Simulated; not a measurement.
# Monolayer TiSO (1T type, a generated structure): what a tunnelling microscope would see

Aim: relax monolayer TiSO (1T type, a generated structure), then simulate its STM images at several biases.

Computed with an electronic-structure code (DFT PBE+D3(BJ), scalar-relativistic, plane waves, PAW, unless a step's input says otherwise).

### Step 1. The system as given

It takes space group P3m1 (No. 156, trigonal). Conventional cell: a = 3.320 Å, b = 3.320 Å, c = 19.816 Å, α = 90.00°, β = 90.00°, γ = 120.00°. Ti (site symmetry 3m) is surrounded by 3 O at 2.38 Å and 3 S at 2.38 Å. Around O (site symmetry 3m) lie 3 Ti at 2.38 Å. S (site symmetry 3m) is surrounded by 3 Ti at 2.38 Å.

Coordinates:

```
CELL_PARAMETERS angstrom
3.31957 0.00000 0.00000
-1.65978 2.87483 0.00000
0.00000 0.00000 19.81553
ATOMIC_POSITIONS crystal
Ti 0.00000 0.00000 0.50000
O 0.33333 0.66667 0.57104
S 0.66667 0.33333 0.42896
```

Free-standing sheet.

### Step 2. Relaxing the sheet and its cell in the plane

input.yaml

```yaml
crystal:
  lattice:
    - [3.3195696, 0.0, 0.0]
    - [-1.6597848, 2.8748316, 0.0]
    - [0.0, 0.0, 19.815529775]
  atoms:
    - { symbol: Ti, position: [0.0, 0.0, 0.5], spin: 1.0 }
    - { symbol: O, position: [0.33333333, 0.66666667, 0.571043515] }
    - { symbol: S, position: [0.66666667, 0.33333333, 0.428956485] }
basis:
  ecutwfc: 420.0
  fft_grid_basis: typed
kpoints:
  mp_grid: { grid: [12, 12, 1] }
hamiltonian:
  xc: pbe
  dispersion: d3bj
  pseudopotentials: { kind: paw }
scf:
  occupations: { method: gaussian, width: 0.05 }
output:
  forces: true
  eigenvalues: true
  populations: true
  stress: true
efield:
  axis: 3
  dipole_correction: true
  ramp_width: 0.04
magnetization:
  spin_polarized: true
relax:
  adjacent_minimum: "off"
  f_tol: 0.02
  max_steps: 60
  cell: { fix: [c, alpha, beta], stress_tol: 0.05 }
```

Started as:

```console
$ dft run input.yaml --threads 1 --pin off --max-ram 2211MiB --backend cpu --events-out ev --progress --plain --runs-dir out
```

What it wrote:

```text
Warning: RAYON_NUM_THREADS=1 ignored (pool sized by the plan → 1); use --threads N
Engine: dft, aarch64-unknown-linux-gnu
Pseudopotentials: kind: paw
Pseudopotential: Ti, paw, valence charge 12, recommended cutoff 420 eV (normal), Ti.paw
Pseudopotential: O, paw, valence charge 6, recommended cutoff 420 eV (normal), O.paw
Pseudopotential: S, paw, valence charge 6, recommended cutoff 420 eV (normal), S.paw
Functional definition: PBE
  parameter kappa = 0.804
  parameter beta = 0.06672455060314922
  exchange = pbe_x(kappa = kappa, mu = beta*pi^2/3)
  correlation = pbe_c(beta = beta)
Crystal: 3 atoms, lattice volume = 189.104 Å³
Basis set: ecut = 420 eV, 3715 PW (Γ), exchange–correlation on 48×48×270 points (8 copies of the dense FFT grid, shifted against one another)
Bands: 17, of which v1, the nominal top of the filled ones, is band 12 counted from 1 (11 counted from 0)
Symmetry: 6 space group operations
k-points: 19 of 144 (time reversal used)
Non-local potential: Ti, projectors of the file, l = 0: 3, l = 1: 2, l = 2: 3, l = 3: 1
Non-local potential: O, projectors of the file, l = 0: 2, l = 1: 2, l = 2: 1
Non-local potential: S, projectors of the file, l = 0: 2, l = 1: 2, l = 2: 2
PAW form: soft (Blöchl's): semilocal exchange-correlation on the pseudo side does not see the compensation charge
PAW one-centre angular grid: Ti, 590 points (default); XC on 64 Gauss nodes
PAW one-centre angular grid: O, 110 points (default); XC on 64 Gauss nodes
PAW one-centre angular grid: S, 110 points (default); XC on 64 Gauss nodes
Initial density: superposition of atomic densities (neutral atoms: chi_scale 0, normalization atom)
Starting moments: Σ|m| = 1 μB on 1 of 3 sites
Initial wavefunctions: pseudopotential atomic-orbital guess
Functional: x = pbe(κ = 0.804, μ = 0.2195149727645171), c = pbe(β = 0.06672455060314922)
SCF iter   1: F=—  HF=-3973.576092 eV  |F-HF|=—  |Δ(HF+E_count)|=         —  Δρ=4.09e-2 (↑4.09e-2 ↓3.12e-2)  dr2=1.46e1  dr2_m=3.07e-1  M=0.000 μB ∫|m|=0.468 μB  β_m=0.30  ethr=3.10e-3  p=0.000 e·Å  D=2.80e-7 V/Å  ΔV_dip=-0.00 eV  dr2_dipole=1.07e0  V_vac-E_F(+/−)=8.29/8.29 eV  ⟨swp⟩=8.4  Hψ=4156  notcnv=0
Mixer restart at iter 1: flushing history
efield: sawtooth ramp at fractional position 0.9800 (placed from the atoms, in the widest stretch of the axis that holds none; the zero of the levels goes with the place), width 0.0400; the density the first Hamiltonian is built on has a dipole p = 0.000 e·Å; the dipole correction subtracts the counter field D = 2.80e-7 V/Å, which shifts the + side's vacuum level by -0.00 eV against the − side's; the planar-averaged density in the ramp window peaks in size at 3.0e-6 e/Å³
preconditioner: auto → none  [insulator: Δε(μ)=1.308 eV  Ē_g=8.900 eV  σ=0.050 eV  W_gap=1.00  n_scr=12 (ndim 8)  ℏωp=10.8 eV  f_vac=0.684  D(μ)=0.00/eV (n_scr^D=0)  ε∞_Penn≈2.5]
SCF iter   2: F=—  HF=-3974.994504 eV  |F-HF|=—  |Δ(HF+E_count)|=    1.42e0  Δρ=5.95e-2 (↑5.95e-2 ↓5.27e-2)  dr2=6.47e1  dr2_m=9.44e-2  M=0.125 μB ∫|m|=0.745 μB  β_m=0.31  ethr=3.10e-3  p=-0.449 e·Å  D=-4.30e-1 V/Å  ΔV_dip=8.52 eV  dr2_dipole=1.00e1  V_vac-E_F(+/−)=10.23/1.72 eV  ⟨swp⟩=4.7  Hψ=2005  notcnv=0  defer=38  κ⁻¹=1.0e0(r=1)
preconditioner: auto → LDOS  [metal: Δε(μ)=0.021 eV  Ē_g=8.489 eV  σ=0.050 eV  W_gap=0.23  n_scr=12 (ndim 8)  ℏωp=10.8 eV  f_vac=0.689  D(μ)=1.78/eV (n_scr^D=8)]
spin=Collinear: LDOS preconditioning applied to the charge; magnetization (m = ρ↑ − ρ↓) channel mixes plain (no charge-response kernel on spin).
SCF iter   3: F=—  HF=-3971.599635 eV  |F-HF|=—  |Δ(HF+E_count)|=    3.39e0  Δρ=2.02e-2 (↑2.02e-2 ↓1.32e-2)  dr2=2.58e0  dr2_m=1.29e-1  M=0.000 μB ∫|m|=0.485 μB  β_m=0.30  ethr=3.10e-3  p=-0.123 e·Å  D=-1.18e-1 V/Å  ΔV_dip=2.33 eV  dr2_dipole=9.07e-2  V_vac-E_F(+/−)=8.98/6.65 eV  ⟨swp⟩=3.7  Hψ=1883  notcnv=0  defer=27  κ⁻¹=1.0e-3(r=2)
SCF iter   4: F=—  HF=-3971.322421 eV  |F-HF|=—  |Δ(HF+E_count)|=   2.77e-1  Δρ=8.67e-3 (↑8.56e-3 ↓8.67e-3)  dr2=6.27e-1  dr2_m=2.14e-2  M=0.000 μB ∫|m|=0.462 μB  β_m=0.30  ethr=3.10e-3  p=-0.175 e·Å  D=-1.67e-1 V/Å  ΔV_dip=3.32 eV  dr2_dipole=6.08e-2  V_vac-E_F(+/−)=8.92/5.60 eV  ⟨swp⟩=3.5  Hψ=1579  notcnv=0  defer=38  κ⁻¹=5.4e-4(r=3)
SCF iter   5: F=—  HF=-3971.304416 eV  |F-HF|=—  |Δ(HF+E_count)|=   1.80e-2  Δρ=4.26e-3 (↑3.99e-3 ↓4.26e-3)  dr2=2.82e-2  dr2_m=1.65e-2  M=-0.000 μB ∫|m|=0.397 μB  β_m=0.38  ethr=2.61e-3  p=-0.152 e·Å  D=-1.46e-1 V/Å  ΔV_dip=2.89 eV  dr2_dipole=1.41e-4  V_vac-E_F(+/−)=8.69/5.80 eV  ⟨swp⟩=2.0  Hψ=998  notcnv=0  defer=36  κ⁻¹=5.8e-5(r=4)
SCF iter   6: F=—  HF=-3971.351830 eV  |F-HF|=—  |Δ(HF+E_count)|=         —  Δρ=3.82e-3 (↑3.82e-3 ↓3.73e-3)  dr2=1.00e-2  dr2_m=2.36e-2  M=0.000 μB ∫|m|=0.128 μB  β_m=0.30  ethr=1.17e-4  p=-0.154 e·Å  D=-1.47e-1 V/Å  ΔV_dip=2.91 eV  dr2_dipole=1.73e-3  V_vac-E_F(+/−)=8.46/5.55 eV  ⟨swp⟩=2.1  Hψ=1143  notcnv=0  defer=36  κ⁻¹=5.8e-5(r=4)
SCF iter   7: F=—  HF=-3971.348789 eV  |F-HF|=—  |Δ(HF+E_count)|=   3.04e-3  Δρ=2.78e-3 (↑2.63e-3 ↓2.78e-3)  dr2=8.15e-4  dr2_m=1.25e-2  M=-0.000 μB ∫|m|=0.103 μB  β_m=0.30  ethr=4.18e-5  p=-0.147 e·Å  D=-1.41e-1 V/Å  ΔV_dip=2.78 eV  dr2_dipole=4.56e-5  V_vac-E_F(+/−)=8.41/5.62 eV  ⟨swp⟩=2.1  Hψ=942  notcnv=0  defer=36  κ⁻¹=7.5e-6(r=5)
SCF iter   8: F=—  HF=-3971.347220 eV  |F-HF|=—  |Δ(HF+E_count)|=   1.57e-3  Δρ=1.04e-3 (↑6.66e-4 ↓1.04e-3)  dr2=5.15e-3  dr2_m=9.16e-4  M=0.000 μB ∫|m|=0.040 μB  β_m=0.88  ethr=3.39e-6  p=-0.153 e·Å  D=-1.46e-1 V/Å  ΔV_dip=2.90 eV  dr2_dipole=8.80e-4  V_vac-E_F(+/−)=8.46/5.56 eV  ⟨swp⟩=2.9  Hψ=1365  notcnv=0  defer=36  κ⁻¹=4.4e-7(r=6)
SCF iter   9: F=—  HF=-3971.347690 eV  |F-HF|=—  |Δ(HF+E_count)|=   4.70e-4  Δρ=3.72e-4 (↑3.72e-4 ↓3.07e-4)  dr2=1.80e-3  dr2_m=4.57e-5  M=-0.000 μB ∫|m|=0.009 μB  β_m=0.30  ethr=3.39e-6  p=-0.146 e·Å  D=-1.40e-1 V/Å  ΔV_dip=2.77 eV  dr2_dipole=1.40e-4  V_vac-E_F(+/−)=8.42/5.65 eV  ⟨swp⟩=2.7  Hψ=1417  notcnv=0  defer=36  κ⁻¹=3.7e-7(r=7)
SCF iter  10: F=—  HF=-3971.347430 eV  |F-HF|=—  |Δ(HF+E_count)|=   2.60e-4  Δρ=9.57e-5 (↑9.57e-5 ↓8.86e-5)  dr2=1.76e-4  dr2_m=3.61e-6  M=0.000 μB ∫|m|=0.002 μB  β_m=0.37  ethr=3.39e-6  p=-0.149 e·Å  D=-1.42e-1 V/Å  ΔV_dip=2.82 eV  dr2_dipole=3.62e-5  V_vac-E_F(+/−)=8.43/5.61 eV  ⟨swp⟩=2.2  Hψ=1002  notcnv=0  defer=36  κ⁻¹=1.2e-8(r=8)
SCF iter  11: F=—  HF=-3971.347417 eV  |F-HF|=—  |Δ(HF+E_count)|=   1.30e-5  Δρ=7.80e-5 (↑3.88e-5 ↓7.80e-5)  dr2=6.65e-6  dr2_m=5.39e-6  M=0.000 μB ∫|m|=0.003 μB  β_m=0.35  ethr=7.35e-7  p=-0.147 e·Å  D=-1.41e-1 V/Å  ΔV_dip=2.79 eV  dr2_dipole=5.53e-8  V_vac-E_F(+/−)=8.41/5.62 eV  ⟨swp⟩=2.0  Hψ=739  notcnv=0  defer=36  κ⁻¹=7.6e-9(r=8)
SCF iter  12: F=—  HF=-3971.347417 eV  |F-HF|=—  |Δ(HF+E_count)|=   3.98e-7  Δρ=1.64e-5 (↑1.64e-5 ↓1.47e-5)  dr2=1.60e-6  dr2_m=1.76e-7  M=0.000 μB ∫|m|=0.000 μB  β_m=0.30  ethr=2.77e-8  p=-0.147 e·Å  D=-1.41e-1 V/Å  ΔV_dip=2.79 eV  dr2_dipole=1.71e-7  V_vac-E_F(+/−)=8.41/5.62 eV  ⟨swp⟩=2.8  Hψ=1281  notcnv=0  defer=36  κ⁻¹=3.0e-8(r=8)
SCF iter  13: F=—  HF=-3971.347417 eV  |F-HF|=—  |Δ(HF+E_count)|=   5.30e-8  Δρ=1.24e-5 (↑6.72e-6 ↓1.24e-5)  dr2=1.67e-7  dr2_m=1.27e-7  M=0.000 μB ∫|m|=0.000 μB  β_m=0.30  ethr=6.67e-9  p=-0.147 e·Å  D=-1.41e-1 V/Å  ΔV_dip=2.79 eV  dr2_dipole=1.17e-10  V_vac-E_F(+/−)=8.41/5.62 eV  ⟨swp⟩=2.1  Hψ=885  notcnv=0  defer=36  κ⁻¹=1.3e-7(r=8)
SCF iter  14: F=—  HF=-3971.347417 eV  |F-HF|=—  |Δ(HF+E_count)|=   9.74e-8  Δρ=2.66e-6 (↑2.66e-6 ↓2.04e-6)  dr2=9.40e-9  dr2_m=5.86e-9  M=0.000 μB ∫|m|=0.000 μB  β_m=0.30  ethr=6.98e-10  p=-0.147 e·Å  D=-1.41e-1 V/Å  ΔV_dip=2.79 eV  dr2_dipole=1.35e-12  V_vac-E_F(+/−)=8.41/5.62 eV  ⟨swp⟩=2.4  Hψ=988  notcnv=0  defer=36  κ⁻¹=7.1e-8(r=8)
SCF iter  15: F=—  HF=-3971.347417 eV  |F-HF|=—  |Δ(HF+E_count)|=   2.67e-8  Δρ=1.39e-6 (↑1.11e-6 ↓1.39e-6)  dr2=1.26e-8  dr2_m=7.75e-10  M=0.000 μB ∫|m|=0.000 μB  β_m=0.30  ethr=3.92e-11  p=-0.147 e·Å  D=-1.41e-1 V/Å  ΔV_dip=2.79 eV  dr2_dipole=6.22e-10  V_vac-E_F(+/−)=8.41/5.62 eV  ⟨swp⟩=2.2  Hψ=1138  notcnv=0  defer=36  κ⁻¹=1.7e-7(r=8)
SCF iter  16: F=—  HF=-3971.347417 eV  |F-HF|=—  |Δ(HF+E_count)|=  2.82e-11  Δρ=3.86e-7 (↑3.63e-7 ↓3.86e-7)  dr2=2.35e-10  dr2_m=1.64e-10  M=0.000 μB ∫|m|=0.000 μB  β_m=0.30  ethr=3.92e-11  p=-0.147 e·Å  D=-1.41e-1 V/Å  ΔV_dip=2.79 eV  dr2_dipole=9.81e-12  V_vac-E_F(+/−)=8.41/5.62 eV  ⟨swp⟩=2.6  Hψ=939  notcnv=0  defer=36  κ⁻¹=3.6e-8(r=8)
SCF iter  17: F=—  HF=-3971.347417 eV  |F-HF|=—  |Δ(HF+E_count)|=  3.82e-10  Δρ=2.52e-7 (↑1.96e-7 ↓2.52e-7)  dr2=9.44e-11  dr2_m=6.40e-11  M=0.000 μB ∫|m|=0.000 μB  β_m=0.30  ethr=1.00e-12  p=-0.147 e·Å  D=-1.41e-1 V/Å  ΔV_dip=2.79 eV  dr2_dipole=8.52e-12  V_vac-E_F(+/−)=8.41/5.62 eV  ⟨swp⟩=7.9  Hψ=2917  notcnv=0  κ⁻¹=1.4e-8(r=8)
SCF iter  18: F=-3971.347417 eV  HF=-3971.347417 eV  |F-HF|=1.15e-10  |Δ(HF+E_count)|=  2.92e-10  Δρ=9.89e-8 (↑7.40e-8 ↓9.89e-8)  dr2=8.16e-12  dr2_m=9.38e-12  M=0.000 μB ∫|m|=0.000 μB  ethr=1.00e-12  p=-0.147 e·Å  D=-1.41e-1 V/Å  ΔV_dip=2.79 eV  dr2_dipole=9.44e-13  V_vac-E_F(+/−)=8.41/5.62 eV  ⟨swp⟩=2.0  Hψ=1158  notcnv=0
WARN: the starting moments were not kept: the SCF closed with an absolute magnetisation of 3.3e-6 μB, where they sum to 1 μB in size (1 site). That is at most 0.1 of that sum. Measured as dr2_m measures the in/out step, that magnetisation stands 3.2e-12 eV from none, at or under the dr2_threshold of 1.0e-7 eV: it is no larger than a step whose dr2_m would equal this threshold. The system may hold no moment; this SCF shows only that its start led to no more than that. To try another start: raise the starting moments (crystal.atoms[].spin, magnetization.per_species, magnetization.initial_magnetization, or on a non-collinear deck that types none of these the spinor_matrix: blocks that start its atoms; where the total moment is fixed, keep their sum and leave initial_magnetization as it is; typed ones take the place of any that the run laid by itself, positive ones on a crystal's lanthanoids without a Hubbard term where scf.initial_density.shell_occupations: [] is typed) or, if the notice of its spin-set hold's release reads "site moments contracting" or "site moments show no strong build", lengthen the hold (scf.mixing.spin_hold: { on: { confirm: 4 } }). Each may lead to a state that holds a moment. A second SCF, from the converged charge density, with the starting moments and any scf.initial_density.shell_occupations laid on it anew, would have followed, and was not run: the deck does not ask for one (magnetization.retry_lost_moments is false, the default). To let it run, set magnetization.retry_lost_moments: true and run the deck again, where that key's refused combinations let it; where memory then withholds it, that run's warning says so.
SCF 1 converged in 18 iterations: F = -3971.347417 eV  dr2 = 8.16e-12
relax step   1: F+E_penalty+E_count = -3971.34741696 eV  Δ(F+E_penalty+E_count) = +0.000e0 eV  max|allowed force component| = 5.186e0 eV/Å  Δτ_max = 0.0000 Å  P = -4.149 GPa  Ω = 189.104 Å³  fix = [c, alpha, beta]  reactions: c -5.674 GPa  (18 SCF iters, dr2 threshold 1.00e-7 eV, accepted)
[... from here on, the SCF cycles and remarks between the steps are left out ...]
relax step   2: F+E_penalty+E_count = -3972.83699104 eV  Δ(F+E_penalty+E_count) = -1.490e0 eV  max|allowed force component| = 3.153e0 eV/Å  Δτ_max = 0.1949 Å  P = -3.847 GPa  Ω = 186.996 Å³  energy of the carried Pulay correction = +8.944e-4 eV  fix = [c, alpha, beta]  reactions: c -3.119 GPa  (14 SCF iters, dr2 threshold 3.00e-7 eV, accepted)
relax step   3: F+E_penalty+E_count = -3973.48287758 eV  Δ(F+E_penalty+E_count) = -6.459e-1 eV  max|allowed force component| = 7.478e-1 eV/Å  Δτ_max = 0.1950 Å  P = -1.241 GPa  Ω = 179.227 Å³  energy of the carried Pulay correction = +4.279e-3 eV  fix = [c, alpha, beta]  reactions: c -0.241 GPa  (15 SCF iters, dr2 threshold 3.00e-7 eV, accepted)
relax step   4: F+E_penalty+E_count = -3973.55158899 eV  Δ(F+E_penalty+E_count) = -6.871e-2 eV  max|allowed force component| = 2.043e-1 eV/Å  Δτ_max = 0.0418 Å  P = +0.119 GPa  Ω = 170.302 Å³  energy of the carried Pulay correction = +8.349e-3 eV  fix = [c, alpha, beta]  reactions: c +0.048 GPa  (13 SCF iters, dr2 threshold 3.00e-7 eV, accepted)
relax step   5: F+E_penalty+E_count = -3973.55226571 eV  Δ(F+E_penalty+E_count) = -6.767e-4 eV  max|allowed force component| = 1.037e-1 eV/Å  Δτ_max = 0.0094 Å  P = -0.016 GPa  Ω = 170.832 Å³  energy of the carried Pulay correction = +8.102e-3 eV  fix = [c, alpha, beta]  reactions: c +0.068 GPa  (11 SCF iters, dr2 threshold 3.00e-7 eV, accepted)
relax step   6: F+E_penalty+E_count = -3973.55263216 eV  Δ(F+E_penalty+E_count) = -3.665e-4 eV  max|allowed force component| = 8.381e-3 eV/Å  Δτ_max = 0.0032 Å  P = -0.001 GPa  Ω = 170.635 Å³  energy of the carried Pulay correction = +8.194e-3 eV  fix = [c, alpha, beta]  reactions: c +0.011 GPa  (10 SCF iters, dr2 threshold 3.00e-7 eV, accepted)
relax step   7: F+E_penalty+E_count = -3973.54832999 eV  Δ(F+E_penalty+E_count) = +4.302e-3 eV  max|allowed force component| = 8.161e-3 eV/Å  Δτ_max = 0.0000 Å  P = -0.049 GPa  Ω = 170.635 Å³  fix = [c, alpha, beta]  reactions: c -0.020 GPa  stress off target by 6.30e-2 GPa on what of the cell is left free  SCF on the basis re-selected at this cell (its energy is not comparable with the rows above)  (12 SCF iters)
relax step   8: F+E_penalty+E_count = -3973.54845547 eV  Δ(F+E_penalty+E_count) = -1.255e-4 eV  max|allowed force component| = 1.828e-3 eV/Å  Δτ_max = 0.0002 Å  P = -0.007 GPa  Ω = 170.444 Å³  energy of the carried Pulay correction = +8.410e-5 eV  fix = [c, alpha, beta]  reactions: c -0.004 GPa  (9 SCF iters, dr2 threshold 9.93e-9 eV, accepted)
relax step   9: F+E_penalty+E_count = -3973.54836979 eV  Δ(F+E_penalty+E_count) = +8.568e-5 eV  max|allowed force component| = 1.825e-3 eV/Å  Δτ_max = 0.0000 Å  P = -0.008 GPa  Ω = 170.444 Å³  fix = [c, alpha, beta]  reactions: c -0.004 GPa  stress off target by 9.49e-3 GPa on what of the cell is left free  SCF on the basis re-selected at this cell (its energy is not comparable with the rows above)  (10 SCF iters)
basis re-selected at this cell: Δ(F+E_penalty+E_count) = +8.568e-5 eV, ΔP = -0.000 GPa vs the last step (what re-selecting the basis moved, of the pressure what is left beyond the Pulay correction that the steps carried, after the strain that the cell walked since its last selection, with what the two solves' SCF thresholds leave and, on support functions, any second-order correction that the steps lacked; it is no measure of the basis error at this ecutwfc). This SCF's stress stands 9.49e-3 GPa from its target on what of the cell is left free (relax.cell.stress_tol is 5.00e-2 GPa) and its largest allowed force component is 1.82e-3 eV/Å (relax.f_tol is 2.00e-2 eV/Å): within both
SCF converged after 10 iterations
Stability not checked: this state was not tested for a lower state beside it, because the mixer in use, unlike msr1, does not test its closes by its own steps (another_mixer; see scf.mixing.algorithm and scf.lower_state_search)
Magnetization: 0.0000 μB (12.0000 up, 12.0000 down)
Absolute magnetization: 0.0000 μB (∫|ρ↑−ρ↓|, with the PAW one-centre terms)
Spin contamination: 0.0000 ħ² per cell (⟨S²⟩ above its minimum at these occupations)
Per-site moments (μB) at R_I (Å): [(1.1760001978402982e-8, 0.820183809922748), (-8.496038041667937e-9, 0.820183809922748), (-9.655267157170994e-9, 0.9975347674679346)]
Free energy (F): -3973.548370 eV
Harris-Foulkes:  -3973.548370 eV  (|F-HF|=7.73e-12)
Internal energy: -3973.548370 eV  (E = F + TS)
E sigma→0 (E₀):  -3973.548370 eV
Fermi energy:    -1.182827 eV
Dipole field:    D = 0.046922 V/Å  (p = 0.044197 e·Å, saw-weighted, corrected)
Work function:   Φ+ = 4.4678 eV   Φ− = 5.3976 eV
Levels:          The Fermi level and band energies are counted from a zero that moves with the ramp; work functions are not
--- Per-component energies (eV) ---
  E_band       = -467.903900
  E_kinetic    = 554.464085
  E_local      = -15052.902167  (includes V_loc(G=0)·N_el)
  E_nonlocal   = 81.416721
  E_hartree    = 7231.409657
  E_xc         = -269.467497
  E_vxc        = -304.956438  (∫ρ·V_xc dr)
  E_paw        = -1804.150260  (= ΣΔE_a)
  E_vpaw       = -208.675728  (= ΣTr[D̂ρ^β])
  E_aug_tail   = 0.002613  (compensation charges beyond the density's cutoff)
  E_efield     = 0.001037  (sawtooth field / dipole correction)
  E_vefield    = -0.072175  (∫n·V_field dr)
  E_ewald      = 5286.306293
  E_disp       = -0.628852  (pairwise vdW)
  E_smearing   = -0.000000  (= −TS)
  E_closure    = -0.000000  (closes the sum)
  Σ components = -3973.548370   (vs F -3973.548370, Δ=0.00e0)
--- Forces (eV/Å), atoms counted from 1 ---
  atom   1  Ti     0.00000000     0.00000000    -0.00182446
  atom   2  O      0.00000000     0.00000000     0.00074680
  atom   3  S     -0.00000000    -0.00000000     0.00107784
  max |Σ_I F_I| component: 1.79e-7 eV/Å
--- Stress (GPa, compression-positive) ---
       -0.009492       0.000000       0.000000
        0.000000      -0.009492       0.000000
        0.000000       0.000000      -0.004213
  P = ⅓ Tr σ = -0.0077 GPa (-0.077 kbar)
--- Band table (eV; the first three rows and the last of 38) ---
  k-point 0 ↑: bands = ["-59.5592", "-35.7818", "-35.6960", "-35.6960", "-20.8100", "-14.9463", "-7.1507", "-7.0042", "-7.0042", "-4.1539", "-1.4613", "-1.4613", "-0.9039", "-0.9039", "-0.0304", "2.4293", "2.6233"]
  k-point 1 ↑: bands = ["-59.5567", "-35.7790", "-35.7185", "-35.7007", "-20.7750", "-14.8804", "-7.1677", "-6.9948", "-6.9576", "-4.0342", "-2.1176", "-1.8276", "-0.8021", "-0.5587", "0.1670", "2.2277", "2.5520"]
  k-point 2 ↑: bands = ["-59.5499", "-35.7964", "-35.7545", "-35.7137", "-20.6834", "-14.6847", "-7.3039", "-6.8329", "-6.8119", "-3.9142", "-3.1443", "-2.3145", "-0.8159", "-0.1493", "0.3919", "1.7611", "2.4025"]
  k-point 18 ↓: bands = ["-59.5171", "-35.9751", "-35.8938", "-35.7048", "-20.3167", "-13.2407", "-7.1884", "-6.7416", "-6.5571", "-5.0589", "-4.7958", "-4.3367", "-0.5668", "-0.2804", "0.4161", "1.1456", "2.8155"]
--- Relaxed structure (7 steps of the walk, 7 accepted, 2 SCFs on fresh bases) ---
  F+E_penalty+E_count = -3973.54836979 eV   max|allowed force component| = 1.825e-3 eV/Å   (the final SCF, on the basis selected at the relaxed cell)
  cell:  # Å, volume = 170.4445 Å³
    - [3.1515434824150663, -5.940473094562776e-34, -2.892663205078056e-80]
    - [-1.5757717412075332, 2.7293167169027237, -1.2865315761495057e-80]
    - [-1.7267194488549718e-79, -1.8836975236350165e-79, 19.815529775]
  atoms:
    - { symbol: Ti, position: [5.880337638319574e-18, -8.634626475875577e-34, 0.5133094277525446] }
    - { symbol: O, position: [0.33333333333333326, 0.6666666666666665, 0.5537666144167606] }
    - { symbol: S, position: [0.6666666666666665, 0.33333333333333326, 0.43292395783069487] }
--- Löwdin populations: 3 sites ---
  site symbol       q [e]    m [muB]
     0     Ti     10.9617     0.0000
     1      O      6.6634    -0.0000
     2      S      6.2414    -0.0000
  spilling = 0.005562 (of n_electrons = 24.000000)
```

It took 3.1 min on 1 thread of Arm Neoverse V1, shared host; peak memory 0.47 GiB.

Relaxation path:

| step | E - E(step 1) (eV/cell) | largest force component (eV/Å) |
| --- | --- | --- |
| 1 | 0.0000 | 5.1858 |
| 2 | -1.4896 | 3.1531 |
| 3 | -2.1355 | 0.7478 |
| 4 | -2.2042 | 0.2044 |
| 5 | -2.2048 | 0.1037 |
| 6 | -2.2052 | 0.0084 |
| 7 | -2.2009 | 0.0082 |
| 8 | -2.2010 | 0.0018 |
| 9 | -2.2010 | 0.0018 |

Step 1 is the start. Steps 7, 9 each repeat the geometry before them on a plane-wave basis chosen anew, so the energy can jump there without any move.

|  | before | after | change |
| --- | --- | --- | --- |
| a (Å) | 3.320 | 3.152 | -5.1 % |
| b (Å) | 3.320 | 3.152 | -5.1 % |
| γ (°) | 120.00 | 120.00 | -0.0 % |
| thickness between outer atoms (Å) | 2.816 | 2.395 | -15.0 % |

A dipole layer in the vacuum cancels the field that periodic copies would set up if the slab's two faces differ.

From the log: gap on the mesh 0.56 eV (a mesh can miss band crossings, so it may be none); dipole along +c 0.044 e·Å per cell.

### Step 3. The cell for the images

Clean surface before relaxation. Its planes from the bottom up:

```tsv
plane	atoms per cell	height over the lowest (Å)
1	S	0.00
2	Ti	1.59
3	O	2.39
```

(Part 1 of 2 ends here.)
